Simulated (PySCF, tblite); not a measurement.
# H₆HfO₇Si, a small molecule taken as a stand-in for a surface group (hydroxylated Si): NMR shifts, core binding energies and electronic excitations

Wanted: the NMR shifts, core binding energies and electronic excitations for `O[Si](O)(O)[O][Hf]([OH])([OH])[OH]`.

Programs: tblite 0.8.0 and PySCF 2.14.0. All values are calculated, for the isolated system unless a continuum is named. Atoms count from 0, parts from 1.

## 1. Starting point

15 atoms, charge 0, multiplicity 1; geometry: distance geometry start.

## 2. Geometry optimisation with GFN2-xTB

What the job is given:

```
{"job": {"kind": "relax", "xc": "GFN2-xTB", "basis": "xTB"}, "charge": 0, "multiplicity": 1}
O      1.603688    -1.759995     1.724655
Si     0.045436    -0.949353     1.582851
O     -1.040499    -1.962363     0.603824
O     -0.661485    -0.766120     3.206492
O      0.243338     0.619659     0.839718
Hf     1.554693     1.047624    -0.717381
O      0.724740     0.381858    -2.499763
O      1.866318     3.086396    -0.814233
O      3.372417     0.078048    -0.375066
H      2.056477    -2.235787     1.015437
H     -1.207487    -2.897040     0.730609
H     -1.570940    -0.978357     3.441520
H     -0.053432    -0.158185    -2.588694
H      2.488247     3.529327    -1.430759
H      4.118875     0.123157    -0.980053
```

Level: GFN2-xTB geometry optimisation, gas phase.

Launch:

```console
$ OMP_NUM_THREADS=1 python cluster_run.py task.json out
```

The driver reads the jobs from task.json and runs them one after another.

The log of the run:

```text
step      E/eV     max force
  0    -952.39786    3.129
  1    -952.85886    2.419
  2    -953.51663    2.751
  3    -953.71010    0.972
  4    -953.86724    0.984
  5    -954.01374    1.392
  6    -954.15078    1.162
  7    -954.18887    0.478
  8    -954.21015    0.488
  9    -954.22686    0.526
 10    -954.26939    0.634
 11    -954.30353    0.758
 12    -954.34188    0.542
 13    -954.36357    0.379
 14    -954.37976    0.374
 15    -954.39911    0.409
 16    -954.41655    0.446
 17    -954.43523    0.382
 18    -954.45131    0.372
 19    -954.46723    0.483
 20    -954.48431    0.591
 21    -954.51491    0.529
 22    -954.53317    0.507
 23    -954.56105    0.533
 24    -954.58736    0.686
 25    -954.63615    1.005
 26    -954.68251    0.919
 27    -954.74691    1.099
 28    -954.79052    0.880
 29    -954.81139    0.396
 30    -954.82502    0.288
 31    -954.85602    0.485
 32    -954.89063    0.556
 33    -954.94308    0.843
 34    -954.98693    0.764
 35    -955.03356    0.772
 36    -955.05562    0.997
 37    -955.09948    0.611
 38    -955.12619    0.526
 39    -955.14630    0.296
 40    -955.15389    0.262
 41    -955.17251    0.378
 42    -955.18248    0.374
 43    -955.19802    0.454
 44    -955.20979    0.742
 45    -955.23337    0.264
 46    -955.24875    0.272
 47    -955.26184    0.318
 48    -955.27270    0.336
 49    -955.28812    0.291
 50    -955.30291    0.337
 51    -955.31283    0.357
 52    -955.32031    0.259
 53    -955.32447    0.279
 54    -955.33208    0.307
 55    -955.34059    0.212
 56    -955.34835    0.261
 57    -955.35129    0.308
 58    -955.35229    0.200
 59    -955.35417    0.112
 60    -955.35533    0.099
 61    -955.35937    0.235
 62    -955.36150    0.221
 63    -955.36423    0.145
 64    -955.36639    0.140
 65    -955.36928    0.137
 66    -955.37078    0.101
 67    -955.37242    0.087
 68    -955.37403    0.098
 69    -955.37570    0.095
 70    -955.37718    0.090
 71    -955.37863    0.091
 72    -955.38026    0.119
 73    -955.38184    0.131
 74    -955.38315    0.089
 75    -955.38409    0.088
 76    -955.38519    0.103
 77    -955.38656    0.118
 78    -955.38800    0.095
 79    -955.38920    0.080
 80    -955.39023    0.078
 81    -955.39139    0.109
 82    -955.39272    0.140
 83    -955.39410    0.167
 84    -955.39518    0.134
 85    -955.39614    0.135
 86    -955.39682    0.101
 87    -955.39854    0.113
 88    -955.40130    0.170
 89    -955.40309    0.163
 90    -955.40460    0.112
 91    -955.40584    0.072
 92    -955.40723    0.111
 93    -955.40869    0.089
 94    -955.41022    0.109
 95    -955.41176    0.131
 96    -955.41322    0.092
 97    -955.41490    0.105
 98    -955.41625    0.120
 99    -955.41809    0.098
100    -955.41980    0.094
101    -955.42089    0.089
102    -955.42172    0.082
103    -955.42274    0.085
104    -955.42446    0.146
105    -955.42719    0.183
106    -955.43062    0.203
107    -955.43399    0.158
108    -955.43679    0.134
109    -955.43924    0.175
110    -955.44167    0.236
111    -955.44411    0.312
112    -955.44758    0.316
113    -955.45138    0.267
114    -955.45530    0.229
115    -955.45923    0.236
116    -955.46180    0.174
117    -955.46442    0.152
118    -955.46803    0.108
119    -955.47102    0.136
120    -955.47333    0.154
121    -955.47628    0.160
122    -955.48064    0.148
123    -955.48741    0.181
124    -955.49548    0.210
125    -955.49927    0.215
126    -955.50137    0.126
127    -955.50298    0.106
128    -955.50473    0.139
129    -955.50615    0.117
130    -955.50803    0.147
131    -955.51110    0.183
132    -955.51508    0.152
133    -955.51971    0.156
134    -955.52330    0.220
135    -955.52712    0.223
136    -955.52959    0.217
137    -955.53157    0.182
138    -955.53322    0.114
139    -955.53469    0.129
140    -955.53604    0.116
141    -955.53725    0.116
142    -955.53839    0.104
143    -955.53970    0.093
144    -955.54161    0.092
145    -955.54289    0.095
146    -955.54376    0.087
147    -955.54457    0.058
148    -955.54540    0.075
149    -955.54598    0.115
150    -955.54668    0.089
151    -955.54731    0.072
152    -955.54767    0.062
153    -955.54800    0.048
154    -955.54849    0.048
155    -955.54903    0.047
156    -955.54941    0.054
157    -955.54969    0.046
158    -955.54991    0.049
159    -955.55016    0.049
160    -955.55048    0.052
161    -955.55082    0.048
162    -955.55109    0.050
163    -955.55133    0.040
164    -955.55160    0.050
165    -955.55196    0.061
166    -955.55236    0.048
167    -955.55266    0.037
168    -955.55291    0.041
169    -955.55315    0.043
170    -955.55333    0.058
171    -955.55349    0.034
172    -955.55370    0.046
173    -955.55404    0.056
174    -955.55439    0.058
175    -955.55463    0.039
176    -955.55475    0.078
177    -955.55490    0.039
178    -955.55508    0.046
179    -955.55552    0.088
180    -955.55572    0.036
181    -955.55591    0.046
182    -955.55607    0.027
183    -955.55616    0.029
184    -955.55626    0.019
185    -955.55630    0.018
186    -955.55633    0.033
187    -955.55635    0.014
188    -955.55639    0.027
189    -955.55642    0.031
190    -955.55645    0.023
191    -955.55649    0.018
192    -955.55656    0.018
193    -955.55662    0.018
194    -955.55667    0.016
195    -955.55670    0.010
196    -955.55672    0.012
197    -955.55674    0.016
198    -955.55677    0.013
199    -955.55678    0.009
200    -955.55680    0.008
```

Relaxation path:

```csv
step,energy from step 0 (eV),largest force (eV/Å)
0,0.0000,3.1282
8,-1.8123,0.4881
16,-2.0187,0.4457
24,-2.1895,0.6859
32,-2.4928,0.5568
40,-2.7560,0.2618
48,-2.8748,0.3360
56,-2.9505,0.2614
64,-2.9685,0.1403
72,-2.9824,0.1190
80,-2.9924,0.0783
88,-3.0034,0.1695
96,-3.0154,0.0917
104,-3.0266,0.1457
112,-3.0497,0.3162
120,-3.0755,0.1537
128,-3.1069,0.1391
136,-3.1317,0.2166
144,-3.1437,0.0910
152,-3.1498,0.0619
160,-3.1526,0.0529
168,-3.1550,0.0412
176,-3.1569,0.0785
184,-3.1584,0.0189
192,-3.1587,0.0181
200,-3.1589,0.0073
```

Close pairs (by a distance rule), those that changed most:

```csv
bond,before (Å),after (Å),change (Å)
O2–Hf5,4.188,2.521,-1.667
O0–Hf5,3.721,2.447,-1.274
Si1–Hf5,3.400,2.594,-0.805
Hf5–H12,2.746,2.305,-0.441
Hf5–H13,2.746,2.378,-0.368
Hf5–H14,2.738,2.393,-0.345
Hf5–O8,2.088,1.875,-0.213
Hf5–O6,2.076,1.879,-0.197
```

Bonds that formed: O0–Hf5, O2–Hf5.

## 3. Relaxing the molecule at PBE0-D3(BJ)/def2-SVP

What the job is given:

```
{"job": {"xc": "PBE0", "basis": "def2-SVP", "d3": "d3bj", "grid": 2, "kind": "geom", "shake": 0.01}, "charge": 0, "multiplicity": 1}
O      0.761268    -0.320474     1.540382
Si    -0.886782    -0.527746     1.166192
O     -0.762667    -1.501709    -0.191192
O     -1.627819    -1.279010     2.361485
O     -1.234796     0.841899     0.489411
Hf     0.474265     0.648094    -0.710745
O     -0.402011     0.959730    -2.332250
O      1.473847     2.245854    -0.613513
O      1.858936    -0.510467    -1.198986
H      1.168478    -0.848623     2.205383
H     -0.764463    -2.457990    -0.083239
H     -2.392869    -0.833939     2.773793
H     -1.374576     0.914222    -2.102214
H      1.285966     2.765174    -1.397374
H      2.412299    -0.120386    -1.892462
```

The log of the run:

```text
step   0  E = -866.90649954  max force = 0.058855
step   1  E = -866.93063258  max force = 0.022301
step   2  E = -866.93680457  max force = 0.009589
step   3  E = -866.94142109  max force = 0.012594
step   4  E = -866.94743188  max force = 0.012885
step   5  E = -866.95051153  max force = 0.010609
step   6  E = -866.95286127  max force = 0.009018
step   7  E = -866.95481586  max force = 0.005544
step   8  E = -866.95677514  max force = 0.004406
step   9  E = -866.95888253  max force = 0.005892
step  10  E = -866.96145481  max force = 0.007167
step  11  E = -866.96477019  max force = 0.007047
step  12  E = -866.96798703  max force = 0.009493
step  13  E = -866.96996096  max force = 0.011579
step  14  E = -866.97230327  max force = 0.006788
step  15  E = -866.97427699  max force = 0.004359
step  16  E = -866.97503885  max force = 0.004546
step  17  E = -866.97579624  max force = 0.003741
step  18  E = -866.97668876  max force = 0.004595
step  19  E = -866.97710711  max force = 0.004170
step  20  E = -866.97750272  max force = 0.004262
step  21  E = -866.97793353  max force = 0.004741
step  22  E = -866.97828397  max force = 0.003938
step  23  E = -866.97850710  max force = 0.002675
step  24  E = -866.97862217  max force = 0.001399
step  25  E = -866.97870117  max force = 0.001342
step  26  E = -866.97877344  max force = 0.001420
step  27  E = -866.97882676  max force = 0.001001
step  28  E = -866.97886263  max force = 0.000764
step  29  E = -866.97888662  max force = 0.000700
step  30  E = -866.97890352  max force = 0.000679
step  31  E = -866.97891434  max force = 0.000474
step  32  E = -866.97892219  max force = 0.000485
step  33  E = -866.97893011  max force = 0.000449
optimisation converged
```

Run time: 15 min. Hardware: 1 thread of Arm Neoverse V1, shared host; peak memory 1.1 GiB.

Step by step: (not every step is listed)

| step | energy from step 0 (eV) | largest force component (eV/Å) |
| --- | --- | --- |
| 0 | 0.0000 | 3.0264 |
| 1 | -0.6567 | 1.1468 |
| 2 | -0.8246 | 0.4931 |
| 3 | -0.9503 | 0.6476 |
| 4 | -1.1138 | 0.6626 |
| 5 | -1.1976 | 0.5455 |
| 6 | -1.2616 | 0.4637 |
| 7 | -1.3148 | 0.2851 |
| 8 | -1.3681 | 0.2266 |
| 10 | -1.4954 | 0.3685 |
| 12 | -1.6732 | 0.4881 |
| 14 | -1.7906 | 0.3491 |
| 16 | -1.8650 | 0.2338 |
| 18 | -1.9099 | 0.2363 |
| 20 | -1.9321 | 0.2192 |
| 22 | -1.9534 | 0.2025 |
| 24 | -1.9626 | 0.0719 |
| 26 | -1.9667 | 0.0730 |
| 28 | -1.9691 | 0.0393 |
| 29 | -1.9698 | 0.0360 |
| 30 | -1.9702 | 0.0349 |
| 31 | -1.9705 | 0.0244 |
| 32 | -1.9707 | 0.0249 |
| 33 | -1.9709 | 0.0231 |

Distances of close pairs at the start and the end, largest changes first:

| bond | before (Å) | after (Å) | change (Å) |
| --- | --- | --- | --- |
| O2–Hf5 | 2.534 | 4.084 | +1.550 |
| Hf5–H12 | 2.329 | 2.872 | +0.543 |
| Hf5–H13 | 2.369 | 2.861 | +0.492 |
| Si1–Hf5 | 2.600 | 2.971 | +0.372 |
| Hf5–H14 | 2.396 | 2.702 | +0.305 |
| Hf5–O8 | 1.870 | 1.970 | +0.100 |
| Hf5–O6 | 1.869 | 1.926 | +0.056 |
| Si1–O4 | 1.567 | 1.621 | +0.054 |

The end geometry stands in the next job.

```
                         at the end point                value
  point group (found at 0.08 Å tolerance)                   C1
rotational constants (GHz, main isotopes)  1.781, 0.577, 0.552
                        dipole moment (D)                 0.55
```

## 4. NMR shieldings: PBE0/def2-SVP+pcSseg-1

What the job is given:

```
{"job": {"kind": "nmr", "xc": "PBE0", "basis": {"default": "pcSseg-1", "Hf": "def2-SVP"}}, "charge": 0, "multiplicity": 1}
O      0.819198    -0.446437     1.076364
Si    -0.785180    -0.999610     1.110007
O     -0.687684    -2.631171     0.967681
O     -1.572113    -0.674428     2.515436
O     -1.301463    -0.123204    -0.152192
Hf     0.329201     0.827538    -0.951134
O     -0.375307     1.408592    -2.646314
O      0.807447     2.445265    -0.002257
O      1.839840    -0.302331    -1.518418
H      1.544259    -1.081679     1.072613
H     -1.401502    -3.135036     1.368377
H     -2.005942     0.183568     2.549489
H     -0.761106     1.810203    -3.420087
H      1.303079     3.139360     0.424720
H      2.236461    -0.445538    -2.380086
```

Level: GIAO PBE0/pcSseg-1 Hf:def2-SVP NMR shielding, scalar relativity only through core potentials, gas phase.

The log of the run:

```text
coarse grid: 66344 points
cycle   1  E = -866.8154608397  dE = -1.152e+01  |g| = 1.794e+00  |ddm| = 8.142e+00
cycle   2  E = -866.3181301528  dE =  4.973e-01  |g| = 2.463e+00  |ddm| = 2.691e+00
cycle   3  E = -867.3919706914  dE = -1.074e+00  |g| = 2.997e-01  |ddm| = 1.651e+00
cycle   4  E = -867.4092946952  dE = -1.732e-02  |g| = 8.801e-02  |ddm| = 2.623e-01
cycle   5  E = -867.4105151607  dE = -1.220e-03  |g| = 3.312e-02  |ddm| = 5.988e-02
cycle   6  E = -867.4107170896  dE = -2.019e-04  |g| = 7.381e-03  |ddm| = 2.589e-02
cycle   7  E = -867.4107255290  dE = -8.439e-06  |g| = 3.297e-03  |ddm| = 5.987e-03
cycle   8  E = -867.4107273732  dE = -1.844e-06  |g| = 5.430e-04  |ddm| = 2.056e-03
final grid: 137992 points
cycle   9  E = -867.4107592296  dE = -8.041e-08  |g| = 7.654e-04  |ddm| = 1.370e-03
cycle  10  E = -867.4107590495  dE =  1.801e-07  |g| = 1.265e-03  |ddm| = 1.200e-03
cycle  11  E = -867.4107593357  dE = -2.862e-07  |g| = 1.354e-04  |ddm| = 7.423e-04
cycle  12  E = -867.4107593390  dE = -3.332e-09  |g| = 2.655e-05  |ddm| = 1.029e-04
cycle  13  E = -867.4107593391  dE = -1.182e-10  |g| = 6.105e-06  |ddm| = 1.760e-05
converged SCF energy = -867.4107593391

GIAO shielding tensors (ppm)
atom      isotropic    diamagn.    paramagn.     s11        s22        s33       span
  0 O      264.758     399.258    -134.501    243.016    255.761    295.497     52.481
  1 Si     420.481     881.795    -461.314    372.206    436.920    452.317     80.111
  2 O      287.598     387.604    -100.006    260.039    274.510    328.245     68.206
  3 O      278.823     388.125    -109.302    256.357    258.840    321.271     64.913
  4 O      113.079     400.128    -287.048     54.933     85.847    198.458    143.525
  5 Hf         nan         nan         nan        nan        nan        nan        nan
  6 O      170.835     392.232    -221.398     63.642    109.762    339.101    275.459
  7 O      177.307     392.620    -215.313     74.392    126.747    330.783    256.390
  8 O      145.886     392.033    -246.147    -24.852    141.938    320.572    345.424
  9 H       28.299      32.130      -3.831     20.979     23.302     40.617     19.638
 10 H       29.213      28.293       0.920     20.877     23.555     43.206     22.328
 11 H       29.182      31.538      -2.355     21.013     24.457     42.076     21.063
 12 H       29.018      31.470      -2.452     21.512     21.990     43.553     22.041
 13 H       28.866      31.667      -2.801     21.276     22.547     42.774     21.498
 14 H       27.212      30.879      -3.667     21.440     22.531     37.666     16.225
```

It took 55 s on 1 thread of Arm Neoverse V1, shared host; peak memory 1.4 GiB.

The references, computed at this level on geometries of the same kind, shield at (ppm): 1H TMS 31.27, 29Si TMS 352.0, 17O H2O 334.6. Their shielding less the atom's gives the shift. The references are single molecules in the gas phase, so shifts against H2O, NH3, PH3, H3PO4 or CFCl3 are not on the usual liquid scales and can be off by tens of ppm.

```csv
atoms,environment,σ (ppm),δ (ppm)
H14,hydrogen on an oxygen bonded to Hf,27.21,4.05
H9,"hydrogen on an oxygen bonded to Hf, Si",28.30,2.97
H13,hydrogen on an oxygen bonded to Hf,28.87,2.40
H12,hydrogen on an oxygen bonded to Hf,29.02,2.25
H11,hydrogen on an oxygen bonded to Si,29.18,2.08
H10,hydrogen on an oxygen bonded to Si,29.21,2.05
O4,"oxygen bonded to Hf, Si",113.1,221.5
O8,"oxygen bonded to Hf, H",145.9,188.7
O6,"oxygen bonded to Hf, H",170.8,163.7
O7,"oxygen bonded to Hf, H",177.3,157.3
O0,"oxygen bonded to Hf, Si, H",264.8,69.8
O3,"oxygen bonded to Si, H",278.8,55.7
O2,"oxygen bonded to Si, H",287.6,47.0
Si1,,420.5,-68.5
```

Atoms past Kr carry core potentials, so their printed shieldings have no meaning and are left out of the table.

Charges from the same density, by scheme (e):

| atoms | Mulliken | ESP fit |
| --- | --- | --- |
| O0 | -0.65 | -0.78 |
| Si1 | 1.34 | 1.22 |
| O2 | -0.56 | -0.75 |
| O3 | -0.56 | -0.75 |
| O4 | -0.77 | -0.77 |
| Hf5 | 1.44 | 1.83 |
| O6 | -0.59 | -0.98 |
| O7 | -0.60 | -0.95 |
| O8 | -0.62 | -0.94 |

Mayer bond orders: O0–Si1 0.79, Si1–O2 1.04, Si1–O3 1.06, Si1–O4 1.09, O4–Hf5 0.76, Hf5–O6 1.05, Hf5–O7 1.03, Hf5–O8 1.03, O0–Hf5 0.20.

With diffuse functions Mulliken charges and Mayer bond orders lose their meaning; the other schemes are steadier.

Orbitals, density, ELF and potential are computed afterwards from the orbital file.

Frontier orbitals at PBE0/def2-SVP+pcSseg-1, with the share of their density that lies nearest to each atom:

```csv
orbital,energy (eV),lies on
HOMO,-8.43,"O6, O7 about 35 % each; O8 20 %"
LUMO,0.05,"H9, H11 about 11 % each; O4, O7 about 10 % each; O0, O6, O8 about 6 % each"
```

ELF in a plane through or near 5 of the atoms.

Values, 10 rows by 14 columns:
```
0.00 0.00 0.00 0.00 0.00 0.00 0.00 0.00 0.00 0.00 0.00 0.00 0.00 0.00
0.00 0.00 0.00 0.00 0.00 0.00 0.00 0.00 0.00 0.00 0.00 0.00 0.00 0.00
0.00 0.00 0.00 0.04 0.36 0.18 0.00 0.01 0.08 0.06 0.02 0.00 0.00 0.00
0.00 0.00 0.28 0.68 0.82 0.65 0.01 0.10 0.59 0.27 0.01 0.00 0.00 0.00
0.00 0.00 0.21 0.59 0.84 0.27 0.20 0.05 0.51 0.09 0.17 0.10 0.00 0.00
0.00 0.00 0.04 0.20 0.25 0.74 0.48 0.19 0.31 0.68 0.34 0.20 0.00 0.00
0.00 0.00 0.47 0.89 0.47 0.33 0.22 0.07 0.10 0.16 0.04 0.00 0.00 0.00
0.00 0.00 0.05 0.30 0.95 0.52 0.00 0.02 0.51 0.60 0.18 0.00 0.00 0.00
0.00 0.00 0.00 0.00 0.17 0.00 0.00 0.00 0.03 0.03 0.00 0.00 0.00 0.00
0.00 0.00 0.00 0.00 0.00 0.00 0.00 0.00 0.00 0.00 0.00 0.00 0.00 0.00
```
The map spans 11.9 Å across and 9.8 Å up, centred on the molecule. Atoms in the plane (x, y in Å): Si1 (-1.7, 0.0), O2 (-2.5, 1.4), O3 (-2.8, -1.2), Hf5 (1.3, -0.1), H11 (-2.4, -2.1).

log10 of the density (e/Å³) in the same plane.

Ten even steps from '0' (-4.0) to '9' (1.9):
```
0000000000000000000000000000
0000000000000000000000000000
0000000000000000000000000000
0000001222110011222210000000
0000123444321123333321000000
0001245565532234444432100000
0002356777543334555432100000
0002456797654445555443210000
0002356677655556665544321000
0001244568966667777554321000
0001345568966667777554321000
0002456776655556776544321000
0002457986555445555543210000
0002356776543334555443100000
0001345665432234455432100000
0000123444321123333321000000
0000012232100011222210000000
0000000000000000000000000000
0000000000000000000000000000
0000000000000000000000000000
```
The map spans 11.9 Å across and 9.8 Å up, centred on the molecule. Atoms in the plane (x, y in Å): Si1 (-1.7, 0.0), O2 (-2.5, 1.4), O3 (-2.8, -1.2), Hf5 (1.3, -0.1), H11 (-2.4, -2.1).

On the surface of density 0.002 e/bohr³ the electrostatic potential runs from -1.63 V near O4 to 2.35 V near H10.

[end of part 1 of 2]
